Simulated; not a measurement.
# C3H5FSe: ladder of methods at one geometry

How do the methods compare on C3H5FSe, in result and in cost? A script is to give a ladder of methods at one geometry; the system is C3H5FSe. SMILES: FC1C[Se]C1.

All numbers are computed with the Python package of the program. The levels of theory stand in the script.

## (1) The structure

Bond lengths: F1–C2 1.385 Å, C2–C3 1.521 Å, C3–Se4 1.945 Å, C2–C5 1.521 Å, Se4–C5 1.945 Å, C2–H6 1.112 Å, C3–H7 1.111 Å, C3–H8 1.111 Å, C5–H9 1.111 Å, C5–H10 1.111 Å. Angles (14 of 19 angles, heavy atoms first): F1–C2–C3 111.4°, F1–C2–C5 111.4°, C3–C2–C5 96.7°, C2–C3–Se4 95.9°, C3–Se4–C5 71.5°, C2–C5–Se4 95.9°, F1–C2–H6 111.7°, C3–C2–H6 112.4°, C5–C2–H6 112.4°, C2–C3–H7 112.0°, C2–C3–H8 112.7°, Se4–C3–H7 111.3°, Se4–C3–H8 111.4°, C2–C5–H9 112.7°.

The script reads c3h5fse.xyz:

```xyz
10

F    -0.03790   -1.70180   -0.72840
C    -0.02020   -0.32090   -0.62560
C     1.14500    0.15730    0.22660
Se    0.05390    0.93190    1.63800
C    -1.12750    0.18190    0.28740
H    -0.04170    0.16560   -1.62480
H     1.74750    0.93460   -0.28960
H     1.76740   -0.67950    0.60940
H    -1.74660   -0.64150    0.70340
H    -1.73980    0.97240   -0.19640
```

## (2) The code

File methods.py:

```python
from pathlib import Path

import dft
import numpy as np

c3h5fse = dft.Crystal.molecule_from_extxyz("c3h5fse.xyz")

model = c3h5fse.calculation().basis(gaussian="def2-SVP")

print("functional    E (Ha)        dipole (D)   HOMO (eV)  LUMO (eV)")
for name in ["revpbe", "pbe", "hse06", "pbe0"]:
    summary = model.functional(name).forces().orbitals().run(runs_dir="runs").report
    lines = Path(summary["orbitals_path"]).read_text().splitlines()
    field_of = lambda key: [line.split("=")[1].strip() for line in lines if line.startswith(key)]
    orbitals = [(27.211386 * float(e), s, float(n)) for e, s, n in zip(field_of("Ene="), field_of("Spin="), field_of("Occup="))]
    homo = max(e for e, _, n in orbitals if n > 0.5)
    lumo = min(e for e, _, n in orbitals if n < 0.5)
    dipole = 4.803205 * np.linalg.norm(summary["charge_distribution"]["dipole_moment_e_ang"])
    print(f"{name:10s} {summary['free_energy_ev'] / 27.211386246:14.6f} {dipole:9.3f} {homo:11.3f} {lumo:10.3f}")
```

## (3) The input behind the calls

The package turns the script's settings into the engine's input (first run):

```yaml
crystal:
  periodic: [false, false, false]
  atoms:
    - { symbol: F, position_ang: [-0.0379, -1.7018, -0.7284] }
    - { symbol: C, position_ang: [-0.0202, -0.3209, -0.6256] }
    - { symbol: C, position_ang: [1.145, 0.1573, 0.2266] }
    - { symbol: Se, position_ang: [0.0539, 0.9319, 1.638] }
    - { symbol: C, position_ang: [-1.1275, 0.1819, 0.2874] }
    - { symbol: H, position_ang: [-0.0417, 0.1656, -1.6248] }
    - { symbol: H, position_ang: [1.7475, 0.9346, -0.2896] }
    - { symbol: H, position_ang: [1.7674, -0.6795, 0.6094] }
    - { symbol: H, position_ang: [-1.7466, -0.6415, 0.7034] }
    - { symbol: H, position_ang: [-1.7398, 0.9724, -0.1964] }
basis:
  gaussian:
    orbitals: def2-SVP
hamiltonian:
  xc: revpbe
output:
  orbitals: {}
  forces: true
```

## (4) Running it

Command:

```
> python methods.py
```

What it wrote:

```text
functional    E (Ha)        dipole (D)   HOMO (eV)  LUMO (eV)
revpbe       -2617.966204     1.274      -4.905     -1.138
pbe          -2617.620127     1.279      -4.928     -1.205
hse06        -2617.707503     1.403      -5.767     -0.681
pbe0         -2617.715009     1.404      -6.167     -0.294
```

It took 22 s on 1 thread of Arm Neoverse V1, shared host; peak memory 0.34 GiB.

## (5) What changed from run to run

The engine's inputs for the other runs:

Run 2, against run 1:

```diff
@@ -18 +18 @@
-  xc: revpbe
+  xc: pbe
```

Run 3, against run 1:

```diff
@@ -18 +18 @@
-  xc: revpbe
+  xc: hse06
```

Run 4, against run 1:

```diff
@@ -18 +18 @@
-  xc: revpbe
+  xc: pbe0
```

## (6) What each run gave

The 4 runs, in the order started:

```tsv
run	functional	energy (eV)	SCF cycles	CPU time (s)
1	revpbe	-71238.4896	20	4.2
2	pbe	-71229.0723	20	4.2
3	hse06	-71231.4499	18	6.5
4	pbe0	-71231.6542	17	6
```

Totals hang on method, basis and potentials, so only like runs compare.

The fields below are those of run 1.

## (7) The molecule's orbitals and density

The fields below are evaluated on a grid from the run's orbitals.

Frontier orbitals at revPBE/def2-SVP, with the share of their density that lies nearest to each atom:

```tsv
orbital	energy (eV)	lies on
HOMO	-4.91	Se4 82 %
LUMO	-1.14	Se4 54 %; C3, C5 about 15 % each
```

ELF in a plane through or near 4 of the atoms.

Ten even steps from ' ' (0.00) to '@' (0.91):
```
                                                        
                        ..::::..                        
                    ..--++++++++--..                    
                  ::==##@@@@@@@@##==..                  
                ..::++##**====**##**::..                
                ..--++**--****--++**--..                
                ..--++++--****--++++--..                
              ::--++##%%==::::==%%##++--..              
            ::++**==::==**::::**==::--**++::            
          ..--####::**::##====##::++==****::..          
            ::++**++++%%@@****@@%%++++**++::            
              ::----++%%++::====%%++----::              
                      ::==++++==::                      
                      ..::----::..                      
                      ..--------..                      
                        ::::::::                        
                                                        
                                                        
                                                        
                                                        
```
The map spans 8.7 Å across and 8.9 Å up, centred on the molecule. Atoms in the plane (x, y in Å): C2 (0.0, -0.7), C3 (-1.1, 0.3), Se4 (0.0, 1.9), C5 (1.1, 0.3).

log10 of the density (e/Å³) in the same plane.

Ten even steps from '0' (-4.0) to '9' (2.1):
```
0000000000111111110000000000
0000000011223333221100000000
0000000122334444332210000000
0000001233445555443321000000
0000011234556666554331100000
0000112344567887654432110000
0001123345567997655433211000
0001233455666666665543321000
0012334566866666676654332100
0012344667976666897664432100
0012334566666666666654332100
0001233455566786655543321000
0001122334456666544332210000
0000011223445665443221100000
0000000112345555432210000000
0000000001234444321000000000
0000000000122332210000000000
0000000000000000000000000000
0000000000000000000000000000
0000000000000000000000000000
```
The map spans 8.7 Å across and 8.9 Å up, centred on the molecule. Atoms in the plane (x, y in Å): C2 (0.0, -0.7), C3 (-1.1, 0.3), Se4 (0.0, 1.9), C5 (1.1, 0.3).

On the surface of density 0.002 e/bohr³ the electrostatic potential runs from -0.83 V near Se4 to 1.20 V near H6.

## (8) Outcome

```
                                         quantity    value
                                    runs compared        4
HOMO-LUMO gap of the mean field (revPBE/def2-SVP)  3.77 eV
```

What this shows: All 4 runs converged, in 17 to 20 cycles. The geometry is a force-field or estimated start, not a minimum of this method, and the basis set is short of its limit. A lower total doesn't mark the better method: functionals have no common bound, and MP2 and coupled cluster aren't variational. Levels such as HOMO and LUMO are orbital energies: with these approximate functionals they aren't the ionisation energy and electron affinity, and their gap isn't the fundamental gap. hse06 follows the composition of plane-wave codes, whose totals differ by tens of mHa, up to about 0.1 Ha, from the form usual in Gaussian-basis programs (wpbeh).
